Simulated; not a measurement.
# Cs2ScAuBr6: the cost of one run

Method: DFT PBE, scalar-relativistic, plane waves, PAW.

## 1. The structure to begin with

The structure is cubic, space group Fm-3m (No. 225). Conventional cell: a = 11.146 Å, b = 11.146 Å, c = 11.146 Å, α = 90.00°, β = 90.00°, γ = 90.00°. Cs (site symmetry -43m) has 12 Br at 3.94 Å as nearest neighbours. Sc (site symmetry m-3m) is surrounded by 6 Br at 2.68 Å. Au (site symmetry m-3m) has 6 Br at 2.89 Å as nearest neighbours. Around Br (site symmetry 4mm) lie 1 Sc at 2.68 Å and 1 Au at 2.89 Å.

Structure file:

```
CELL_PARAMETERS angstrom
0.00000 5.57292 5.57292
5.57292 0.00000 5.57292
5.57292 5.57292 0.00000
ATOMIC_POSITIONS crystal
Cs 0.75000 0.75000 0.75000
Cs 0.25000 0.25000 0.25000
Sc 0.00000 0.00000 0.00000
Au 0.50000 0.50000 0.50000
Br 0.75928 0.24072 0.24072
Br 0.24072 0.24072 0.75928
Br 0.24072 0.75928 0.75928
Br 0.24072 0.75928 0.24072
Br 0.75928 0.24072 0.75928
Br 0.75928 0.75928 0.24072
```

The structure comes from the Materials Project (structure only).

## 2. The base run

input.yaml reads:

```yaml
crystal:
  lattice:
    - [0.0, 5.572924, 5.572924]
    - [5.572924, 0.0, 5.572924]
    - [5.572924, 5.572924, 0.0]
  atoms:
    - { symbol: Cs, position: [0.75, 0.75, 0.75] }
    - { symbol: Cs, position: [0.25, 0.25, 0.25] }
    - { symbol: Sc, position: [0.0, 0.0, 0.0] }
    - { symbol: Au, position: [0.5, 0.5, 0.5] }
    - { symbol: Br, position: [0.759275, 0.240725, 0.240725] }
    - { symbol: Br, position: [0.240725, 0.240725, 0.759275] }
    - { symbol: Br, position: [0.240725, 0.759275, 0.759275] }
    - { symbol: Br, position: [0.240725, 0.759275, 0.240725] }
    - { symbol: Br, position: [0.759275, 0.240725, 0.759275] }
    - { symbol: Br, position: [0.759275, 0.759275, 0.240725] }
basis:
  ecutwfc: 420
  fft_grid_basis: typed
kpoints:
  mp_grid: { grid: [4, 4, 4] }
hamiltonian:
  xc: pbe
  pseudopotentials: { kind: paw }
scf:
  occupations: { method: gaussian, width: 0.05 }
output:
  forces: true
  stress: true
  eigenvalues: true
  bader: true
  write_density: true
  volumetric_format: npy
  elf: true
```

On the command line:

```
> dft run input.yaml --threads 2 --pin off --max-ram 4096MiB --backend cpu --events-out ev --progress --plain --runs-dir out
```

Q: Estimate wall time and peak memory on 2 threads of Arm Neoverse N1, shared host.

About 52 s, with a peak of 0.7 GiB.
